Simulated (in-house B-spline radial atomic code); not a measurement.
# Rn¹⁰⁺: excited configurations in jj coupling

Wanted: excitation energies of Rn¹⁰⁺ as differences of total energies (ΔSCF).

Program: in-house B-spline radial atomic code version 1. Level of theory: Dirac-Hartree-Fock, average of configuration, Fermi nucleus, basis-set limit. These are calculated values, not measurements, unless marked.

**1. Starting point**

```
element       : radon (Z = 86)
charge        : +10
electrons     : 76
configuration : 1s2 2s2 2p6 3s2 3p6 3d10 4s2 4p6 4d10 4f14 5s2 5p6 5d-4 5d+4
Hamiltonian   : Dirac-Coulomb
nucleus       : Fermi, rms radius 5.691 fm
```

In configurations, a minus sign after the shell means j = l − 1/2 and a plus sign j = l + 1/2; the count of electrons follows.

The run's settings:

```ini
Z = 86
electrons = 76.0
configuration = 1s2 2s2 2p6 3s2 3p6 3d10 4s2 4p6 4d10 4f14 5s2 5p6 5d-4 5d+4
hamiltonian = dirac
method = hf
spin_polarised = False
nucleus = fermi
rms_radius = 5.6915
mass_number = 222
atomic_mass = 222.017576017
speed_of_light = 137.035999084
```

The reference is known from an earlier run: -23575.101861 hartree in all. Up to eight levels, counted from the top:

| orbital | occupation | energy (eV) | <r> (bohr) |
| --- | --- | --- | --- |
| 4d5/2 | 6 | -707.84 | 0.4019 |
| 4f5/2 | 6 | -402.31 | 0.4019 |
| 4f7/2 | 8 | -394.80 | 0.4071 |
| 5s1/2 | 2 | -375.22 | 0.7683 |
| 5p1/2 | 2 | -321.38 | 0.8053 |
| 5p3/2 | 4 | -283.96 | 0.8748 |
| 5d3/2 | 4 | -202.44 | 0.9871 |
| 5d5/2 | 4 | -196.87 | 1.013 |

**2. 1s2 2s2 2p6 3s2 3p6 3d10 4s2 4p6 4d10 4f14 5s2 5p-2 5p+3 5d-4 5d+4 9f+1**

Settings: those of step 1 with these lines changed.

```diff
@@ -2,3 +2,3 @@
 electrons = 76.0
-configuration = 1s2 2s2 2p6 3s2 3p6 3d10 4s2 4p6 4d10 4f14 5s2 5p6 5d-4 5d+4
+configuration = 1s2 2s2 2p6 3s2 3p6 3d10 4s2 4p6 4d10 4f14 5s2 5p-2 5p+3 5d-4 5d+4 9f+1
 hamiltonian = dirac
```

Main fields of the result record, rounded:

```text
status: converged
scf [iteration, energy, orbital gradient]:
  - [1, -23551.3767997, 1.25]
  - [2, -23563.7781874, 0.361]
  - [3, -23565.5884135, 0.0957]
  - [4, -23565.6863884, 0.0327]
  - [5, -23565.696477, 0.00815]
  - [6, -23565.697352, 0.00398]
  - [7, -23565.6974812, 6.93e-05]
  - [8, -23565.6974812, 6.2e-06]
  - [9, -23565.6974812, 1.08e-06]
  - [10, -23565.6974812, 5.28e-08]
energy [hartree]: {"total": -23565.6974812, "kinetic": 27907.7066047, "nuclear": -59550.1384335, "coulomb": 8483.33002404, "exact_exchange": -406.595676455}
breit [hartree]: {"gaunt": 32.84699, "retardation": -3.476438, "frequency_dependence": -0.7149811}
qed [hartree]: {"self_energy": 25.46611, "uehling": -5.755861, "wichmann_kroll": 0.2823263}
recoil [hartree]: 0.03417343
total_with_corrections [hartree]: -23517.0151667
orbitals [hartree, bohr; first row names the columns]:
  - ["name", "occ", "eps", "<r>"]
  - ["1s1/2", 2.0, -3647.7794, 0.015043]
  - ["2s1/2", 2.0, -675.39841, 0.062497]
  - ["2p1/2", 2.0, -648.95509, 0.051095]
  - ["2p3/2", 4.0, -547.70083, 0.060481]
  - ["3s1/2", 2.0, -173.35484, 0.16231]
  - ["3p1/2", 2.0, -161.43149, 0.15323]
  - ["3p3/2", 4.0, -138.25091, 0.17017]
  - ["3d3/2", 4.0, -119.11552, 0.1476]
  - ["3d5/2", 6.0, -114.29134, 0.15271]
  - ["4s1/2", 2.0, -47.756727, 0.35611]
  - ["4p1/2", 2.0, -42.481409, 0.35612]
  - ["4p3/2", 4.0, -36.547591, 0.39004]
  - ["4d3/2", 4.0, -28.007809, 0.39033]
  - ["4d5/2", 6.0, -26.86674, 0.40148]
  - ["4f5/2", 6.0, -15.642341, 0.40108]
  - ["4f7/2", 8.0, -15.363276, 0.40616]
  - ["5s1/2", 2.0, -14.475144, 0.7633]
  - ["5p1/2", 2.0, -12.546339, 0.79902]
  - ["5p3/2", 3.0, -11.161377, 0.86607]
  - ["5d3/2", 4.0, -8.1189408, 0.97054]
  - ["5d5/2", 4.0, -7.8666791, 0.99669]
  - ["9f7/2", 1.0, -0.97941944, 7.906]
sum_r [bohr^k]: {"-1": 692.5302, "1": 37.42583, "2": 90.47584}
energy_minus_base [hartree]: 9.40437991
energy_minus_base_with_corrections [hartree]: 9.39325404
```

Wall time 1.6 s (1 thread, shared host).

energy_minus_base is the energy less that of the reference run.

**3. Run with 1s2 2s2 2p6 3s2 3p6 3d10 4s2 4p6 4d-4 4d+5 4f14 5s2 5p6 5d-2 5d+6 9d-1**

The run's settings:

```ini
Z = 86
electrons = 76.0
configuration = 1s2 2s2 2p6 3s2 3p6 3d10 4s2 4p6 4d-4 4d+5 4f14 5s2 5p6 5d-2 5d+6 9d-1
hamiltonian = dirac
method = hf
spin_polarised = False
nucleus = fermi
rms_radius = 5.6915
mass_number = 222
atomic_mass = 222.017576017
speed_of_light = 137.035999084
```

From the record:

```text
status: converged
scf [iteration, energy, orbital gradient]:
  - [1, -23532.6547773, 1.31]
  - [2, -23547.6332853, 0.453]
  - [3, -23550.0424362, 0.12]
  - [4, -23550.1785642, 0.042]
  - [5, -23550.1905284, 0.0115]
  - [6, -23550.1920155, 0.0039]
  - [7, -23550.1921299, 4.35e-05]
  - [8, -23550.19213, 7.96e-06]
  - [9, -23550.19213, 2.36e-07]
energy [hartree]: {"total": -23550.19213, "kinetic": 27893.343938, "nuclear": -59480.426798, "coulomb": 8441.20966839, "exact_exchange": -404.318938356}
breit [hartree]: {"gaunt": 32.83301, "retardation": -3.475105, "frequency_dependence": -0.7169545}
qed [hartree]: {"self_energy": 25.4719, "uehling": -5.756575, "wichmann_kroll": 0.282363}
recoil [hartree]: 0.03419684
total_with_corrections [hartree]: -23501.5192916
orbitals [hartree, bohr; first row names the columns]:
  - ["name", "occ", "eps", "<r>"]
  - ["1s1/2", 2.0, -3648.6232, 0.015043]
  - ["2s1/2", 2.0, -676.2621, 0.062494]
  - ["2p1/2", 2.0, -649.81935, 0.051093]
  - ["2p3/2", 4.0, -548.56476, 0.060476]
  - ["3s1/2", 2.0, -174.10632, 0.16226]
  - ["3p1/2", 2.0, -162.18958, 0.15318]
  - ["3p3/2", 4.0, -138.99963, 0.17009]
  - ["3d3/2", 4.0, -119.87761, 0.14755]
  - ["3d5/2", 6.0, -115.03991, 0.15279]
  - ["4s1/2", 2.0, -48.291234, 0.35519]
  - ["4p1/2", 2.0, -43.036172, 0.35522]
  - ["4p3/2", 4.0, -36.993834, 0.3883]
  - ["4d3/2", 4.0, -28.513709, 0.38899]
  - ["4d5/2", 5.0, -27.406947, 0.40145]
  - ["4f5/2", 6.0, -16.167265, 0.39634]
  - ["4f7/2", 8.0, -15.832711, 0.40221]
  - ["5s1/2", 2.0, -14.750306, 0.75761]
  - ["5p1/2", 2.0, -12.593319, 0.7897]
  - ["5p3/2", 4.0, -11.378532, 0.85876]
  - ["5d3/2", 2.0, -8.2131479, 0.95739]
  - ["5d5/2", 6.0, -8.014031, 0.98058]
  - ["9d3/2", 1.0, -1.1959772, 6.6765]
sum_r [bohr^k]: {"-1": 691.7196, "1": 36.4547, "2": 70.34268}
energy_minus_base [hartree]: 24.9097312
energy_minus_base_with_corrections [hartree]: 24.8891291
```

Run time: 1.5 s. Hardware: 1 thread, shared host.

**4. Run with 1s2 2s2 2p6 3s2 3p6 3d10 4s2 4p6 4d-3 4d+6 4f14 5s2 5p6 5d-2 5d+6 7f-1**

The run's settings:

```ini
Z = 86
electrons = 76.0
configuration = 1s2 2s2 2p6 3s2 3p6 3d10 4s2 4p6 4d-3 4d+6 4f14 5s2 5p6 5d-2 5d+6 7f-1
hamiltonian = dirac
method = hf
spin_polarised = False
nucleus = fermi
rms_radius = 5.6915
mass_number = 222
atomic_mass = 222.017576017
speed_of_light = 137.035999084
```

From the record:

```text
status: converged
scf [iteration, energy, orbital gradient]:
  - [1, -23532.1119144, 1.31]
  - [2, -23547.0271159, 0.41]
  - [3, -23549.5697726, 0.114]
  - [4, -23549.7120494, 0.0393]
  - [5, -23549.7247374, 0.0101]
  - [6, -23549.7262479, 0.00385]
  - [7, -23549.7263852, 5.13e-05]
  - [8, -23549.7263852, 7.44e-06]
  - [9, -23549.7263852, 2.87e-07]
energy [hartree]: {"total": -23549.7263852, "kinetic": 27890.5867208, "nuclear": -59484.1512235, "coulomb": 8448.11406139, "exact_exchange": -404.275943943}
breit [hartree]: {"gaunt": 32.81431, "retardation": -3.474904, "frequency_dependence": -0.7177697}
qed [hartree]: {"self_energy": 25.47473, "uehling": -5.756624, "wichmann_kroll": 0.2823652}
recoil [hartree]: 0.03420155
total_with_corrections [hartree]: -23501.0700816
orbitals [hartree, bohr; first row names the columns]:
  - ["name", "occ", "eps", "<r>"]
  - ["1s1/2", 2.0, -3648.5808, 0.015043]
  - ["2s1/2", 2.0, -676.20206, 0.062493]
  - ["2p1/2", 2.0, -649.7171, 0.051089]
  - ["2p3/2", 4.0, -548.53425, 0.060476]
  - ["3s1/2", 2.0, -174.02256, 0.16226]
  - ["3p1/2", 2.0, -162.0914, 0.15317]
  - ["3p3/2", 4.0, -138.92361, 0.1701]
  - ["3d3/2", 4.0, -119.73076, 0.14773]
  - ["3d5/2", 6.0, -114.9985, 0.15261]
  - ["4s1/2", 2.0, -48.190449, 0.35516]
  - ["4p1/2", 2.0, -42.746049, 0.3552]
  - ["4p3/2", 4.0, -36.981125, 0.38815]
  - ["4d3/2", 3.0, -28.387979, 0.38778]
  - ["4d5/2", 6.0, -27.322966, 0.3987]
  - ["4f5/2", 6.0, -15.954183, 0.3964]
  - ["4f7/2", 8.0, -15.813266, 0.40187]
  - ["5s1/2", 2.0, -14.640623, 0.75769]
  - ["5p1/2", 2.0, -12.471021, 0.79043]
  - ["5p3/2", 4.0, -11.274947, 0.85871]
  - ["5d3/2", 2.0, -8.0889124, 0.96102]
  - ["5d5/2", 6.0, -7.9161887, 0.98259]
  - ["7f5/2", 1.0, -1.7865306, 4.1069]
sum_r [bohr^k]: {"-1": 691.7629, "1": 33.89482, "2": 39.63706}
energy_minus_base [hartree]: 25.3754759
energy_minus_base_with_corrections [hartree]: 25.3383391
```

Run time: 1.4 s. Hardware: 1 thread, shared host.

**5. Run with 1s2 2s2 2p6 3s2 3p6 3d10 4s2 4p6 4d10 4f14 5s2 5p6 5d-3 5d+4 8d+1**

The run's settings:

```ini
Z = 86
electrons = 76.0
configuration = 1s2 2s2 2p6 3s2 3p6 3d10 4s2 4p6 4d10 4f14 5s2 5p6 5d-3 5d+4 8d+1
hamiltonian = dirac
method = hf
spin_polarised = False
nucleus = fermi
rms_radius = 5.6915
mass_number = 222
atomic_mass = 222.017576017
speed_of_light = 137.035999084
```

From the record:

```text
status: converged
scf [iteration, energy, orbital gradient]:
  - [1, -23555.4594917, 1.26]
  - [2, -23567.5201704, 0.339]
  - [3, -23569.2012462, 0.0934]
  - [4, -23569.2932022, 0.0323]
  - [5, -23569.3025532, 0.0081]
  - [6, -23569.3033949, 0.00367]
  - [7, -23569.3035148, 6.11e-05]
  - [8, -23569.3035148, 4.12e-06]
  - [9, -23569.3035148, 6.1e-07]
energy [hartree]: {"total": -23569.3035148, "kinetic": 27911.5080209, "nuclear": -59569.3419706, "coulomb": 8495.59777489, "exact_exchange": -407.067340059}
breit [hartree]: {"gaunt": 32.85653, "retardation": -3.478706, "frequency_dependence": -0.7167436}
qed [hartree]: {"self_energy": 25.46873, "uehling": -5.755807, "wichmann_kroll": 0.2823252}
recoil [hartree]: 0.0341781
total_with_corrections [hartree]: -23520.6130108
orbitals [hartree, bohr; first row names the columns]:
  - ["name", "occ", "eps", "<r>"]
  - ["1s1/2", 2.0, -3647.5672, 0.015043]
  - ["2s1/2", 2.0, -675.22051, 0.062497]
  - ["2p1/2", 2.0, -648.76306, 0.051095]
  - ["2p3/2", 4.0, -547.52862, 0.060481]
  - ["3s1/2", 2.0, -173.18765, 0.1623]
  - ["3p1/2", 2.0, -161.25899, 0.15323]
  - ["3p3/2", 4.0, -138.0886, 0.17016]
  - ["3d3/2", 4.0, -118.93715, 0.14761]
  - ["3d5/2", 6.0, -114.12491, 0.15271]
  - ["4s1/2", 2.0, -47.597035, 0.35608]
  - ["4p1/2", 2.0, -42.306314, 0.3562]
  - ["4p3/2", 4.0, -36.397392, 0.38963]
  - ["4d3/2", 4.0, -27.824143, 0.39096]
  - ["4d5/2", 6.0, -26.707532, 0.40163]
  - ["4f5/2", 6.0, -15.469922, 0.40111]
  - ["4f7/2", 8.0, -15.201169, 0.40656]
  - ["5s1/2", 2.0, -14.404161, 0.76443]
  - ["5p1/2", 2.0, -12.357853, 0.79946]
  - ["5p3/2", 4.0, -11.029035, 0.86792]
  - ["5d3/2", 3.0, -8.0006918, 0.97265]
  - ["5d5/2", 4.0, -7.7999295, 0.99698]
  - ["8d5/2", 1.0, -1.6024399, 4.9351]
sum_r [bohr^k]: {"-1": 692.7535, "1": 34.37388, "2": 47.26666}
energy_minus_base [hartree]: 5.79834634
energy_minus_base_with_corrections [hartree]: 5.79540989
```

It took 1.4 s on 1 thread, shared host.

**6. Run with 1s2 2s2 2p6 3s2 3p6 3d10 4s2 4p6 4d10 4f-6 4f+7 5s2 5p6 5d-3 5d+6**

The run's settings:

```ini
Z = 86
electrons = 76.0
configuration = 1s2 2s2 2p6 3s2 3p6 3d10 4s2 4p6 4d10 4f-6 4f+7 5s2 5p6 5d-3 5d+6
hamiltonian = dirac
method = hf
spin_polarised = False
nucleus = fermi
rms_radius = 5.6915
mass_number = 222
atomic_mass = 222.017576017
speed_of_light = 137.035999084
```

From the record:

```text
status: converged
scf [iteration, energy, orbital gradient]:
  - [1, -23551.0208059, 1.28]
  - [2, -23565.2813113, 0.424]
  - [3, -23567.8968216, 0.114]
  - [4, -23568.0450403, 0.0377]
  - [5, -23568.0582144, 0.0103]
  - [6, -23568.0598072, 0.00401]
  - [7, -23568.0599464, 4.67e-05]
  - [8, -23568.0599464, 6.31e-06]
  - [9, -23568.0599464, 4.47e-07]
energy [hartree]: {"total": -23568.0599464, "kinetic": 27911.6430661, "nuclear": -59575.0357492, "coulomb": 8501.88569596, "exact_exchange": -406.552959232}
breit [hartree]: {"gaunt": 32.87264, "retardation": -3.481699, "frequency_dependence": -0.7171211}
qed [hartree]: {"self_energy": 25.47117, "uehling": -5.756104, "wichmann_kroll": 0.2823399}
recoil [hartree]: 0.03419538
total_with_corrections [hartree]: -23519.3545311
orbitals [hartree, bohr; first row names the columns]:
  - ["name", "occ", "eps", "<r>"]
  - ["1s1/2", 2.0, -3647.5106, 0.015043]
  - ["2s1/2", 2.0, -675.22528, 0.062501]
  - ["2p1/2", 2.0, -648.74663, 0.051099]
  - ["2p3/2", 4.0, -547.53561, 0.060486]
  - ["3s1/2", 2.0, -173.29613, 0.16231]
  - ["3p1/2", 2.0, -161.3726, 0.15324]
  - ["3p3/2", 4.0, -138.18494, 0.17015]
  - ["3d3/2", 4.0, -119.04787, 0.14764]
  - ["3d5/2", 6.0, -114.20433, 0.15266]
  - ["4s1/2", 2.0, -47.571805, 0.35524]
  - ["4p1/2", 2.0, -42.293894, 0.35522]
  - ["4p3/2", 4.0, -36.312097, 0.38831]
  - ["4d3/2", 4.0, -27.770722, 0.38903]
  - ["4d5/2", 6.0, -26.581818, 0.39914]
  - ["4f5/2", 6.0, -15.431322, 0.39668]
  - ["4f7/2", 7.0, -15.13827, 0.40239]
  - ["5s1/2", 2.0, -14.067305, 0.7614]
  - ["5p1/2", 2.0, -11.977042, 0.79551]
  - ["5p3/2", 4.0, -10.7179, 0.86553]
  - ["5d3/2", 3.0, -7.5817606, 0.97159]
  - ["5d5/2", 6.0, -7.385009, 0.99784]
sum_r [bohr^k]: {"-1": 692.8197, "1": 30.91713, "2": 22.03709}
energy_minus_base [hartree]: 7.04191473
energy_minus_base_with_corrections [hartree]: 7.0538896
```

Wall time 1.2 s (1 thread, shared host).

**7. Run with 1s2 2s2 2p6 3s2 3p6 3d10 4s2 4p6 4d10 4f-5 4f+8 5s2 5p6 5d-3 5d+5 7p+1**

The run's settings:

```ini
Z = 86
electrons = 76.0
configuration = 1s2 2s2 2p6 3s2 3p6 3d10 4s2 4p6 4d10 4f-5 4f+8 5s2 5p6 5d-3 5d+5 7p+1
hamiltonian = dirac
method = hf
spin_polarised = False
nucleus = fermi
rms_radius = 5.6915
mass_number = 222
atomic_mass = 222.017576017
speed_of_light = 137.035999084
```

From the record:

```text
status: converged
scf [iteration, energy, orbital gradient]:
  - [1, -23545.9152606, 1.3]
  - [2, -23560.5396834, 0.427]
  - [3, -23563.090951, 0.112]
  - [4, -23563.2376181, 0.0394]
  - [5, -23563.2506831, 0.0106]
  - [6, -23563.2522849, 0.00391]
  - [7, -23563.2524128, 5.67e-05]
  - [8, -23563.2524129, 5.45e-06]
  - [9, -23563.2524129, 6.39e-07]
energy [hartree]: {"total": -23563.2524129, "kinetic": 27906.7906542, "nuclear": -59525.3853105, "coulomb": 8460.38727101, "exact_exchange": -405.045027581}
breit [hartree]: {"gaunt": 32.86486, "retardation": -3.481581, "frequency_dependence": -0.7174929}
qed [hartree]: {"self_energy": 25.47324, "uehling": -5.756301, "wichmann_kroll": 0.2823498}
recoil [hartree]: 0.03419807
total_with_corrections [hartree]: -23514.5531414
orbitals [hartree, bohr; first row names the columns]:
  - ["name", "occ", "eps", "<r>"]
  - ["1s1/2", 2.0, -3648.0953, 0.015043]
  - ["2s1/2", 2.0, -675.81812, 0.062501]
  - ["2p1/2", 2.0, -649.34034, 0.051098]
  - ["2p3/2", 4.0, -548.12747, 0.060486]
  - ["3s1/2", 2.0, -173.87321, 0.1623]
  - ["3p1/2", 2.0, -161.9168, 0.15321]
  - ["3p3/2", 4.0, -138.78149, 0.17015]
  - ["3d3/2", 4.0, -119.56576, 0.14755]
  - ["3d5/2", 6.0, -114.82441, 0.1527]
  - ["4s1/2", 2.0, -48.119467, 0.35515]
  - ["4p1/2", 2.0, -42.7793, 0.35514]
  - ["4p3/2", 4.0, -36.883768, 0.38813]
  - ["4d3/2", 4.0, -28.198119, 0.38903]
  - ["4d5/2", 6.0, -27.192559, 0.39924]
  - ["4f5/2", 5.0, -15.936521, 0.39637]
  - ["4f7/2", 8.0, -15.705514, 0.40153]
  - ["5s1/2", 2.0, -14.538049, 0.75787]
  - ["5p1/2", 2.0, -12.445266, 0.79152]
  - ["5p3/2", 4.0, -11.134982, 0.85892]
  - ["5d3/2", 3.0, -8.0052277, 0.96006]
  - ["5d5/2", 5.0, -7.8104802, 0.98363]
  - ["7p3/2", 1.0, -2.7954962, 2.923]
sum_r [bohr^k]: {"-1": 692.2424, "1": 32.69183, "2": 30.05782}
energy_minus_base [hartree]: 11.8494483
energy_minus_base_with_corrections [hartree]: 11.8552793
```

Run time: 1.4 s. Hardware: 1 thread, shared host.

**8. Energies above the reference**

| net move | configuration | energy above the reference (eV) | with Breit, QED, recoil (eV) | largest <r> (bohr) |
| --- | --- | --- | --- | --- |
| 5d3/2 → 8d5/2 | 1s2 2s2 2p6 3s2 3p6 3d10 4s2 4p6 4d10 4f14 5s2 5p6 5d-3 5d+4 8d+1 | 157.78 | 157.70 | 4.94 |
| 4f7/2, 5d3/2 → 2×5d5/2 | 1s2 2s2 2p6 3s2 3p6 3d10 4s2 4p6 4d10 4f-6 4f+7 5s2 5p6 5d-3 5d+6 | 191.62 | 191.95 | 0.998 |
| 5p3/2 → 9f7/2 | 1s2 2s2 2p6 3s2 3p6 3d10 4s2 4p6 4d10 4f14 5s2 5p-2 5p+3 5d-4 5d+4 9f+1 | 255.91 | 255.60 | 7.91 |
| 4f5/2, 5d3/2 → 5d5/2, 7p3/2 | 1s2 2s2 2p6 3s2 3p6 3d10 4s2 4p6 4d10 4f-5 4f+8 5s2 5p6 5d-3 5d+5 7p+1 | 322.44 | 322.60 | 2.92 |
| 4d5/2, 2×5d3/2 → 2×5d5/2, 9d3/2 | 1s2 2s2 2p6 3s2 3p6 3d10 4s2 4p6 4d-4 4d+5 4f14 5s2 5p6 5d-2 5d+6 9d-1 | 677.83 | 677.27 | 6.68 |
| 4d3/2, 2×5d3/2 → 2×5d5/2, 7f5/2 | 1s2 2s2 2p6 3s2 3p6 3d10 4s2 4p6 4d-3 4d+6 4f14 5s2 5p6 5d-2 5d+6 7f-1 | 690.50 | 689.49 | 4.11 |

**Reading.** The energies run from 157.78 eV (5d3/2 → 8d5/2) to 690.50 eV (4d3/2, 2×5d3/2 → 2×5d5/2, 7f5/2). 4 of them lie more than 2 % above the ionisation threshold that Koopmans' theorem gives (196.87 eV), where such states can decay by emitting an electron. Two partly filled shells share a symmetry and can mix in the average, which may lower the energy, for: 5d3/2 → 8d5/2; 4d5/2, 2×5d3/2 → 2×5d5/2, 9d3/2; 4d3/2, 2×5d3/2 → 2×5d5/2, 7f5/2. These are averages over configurations, without correlation, not spectroscopic levels.
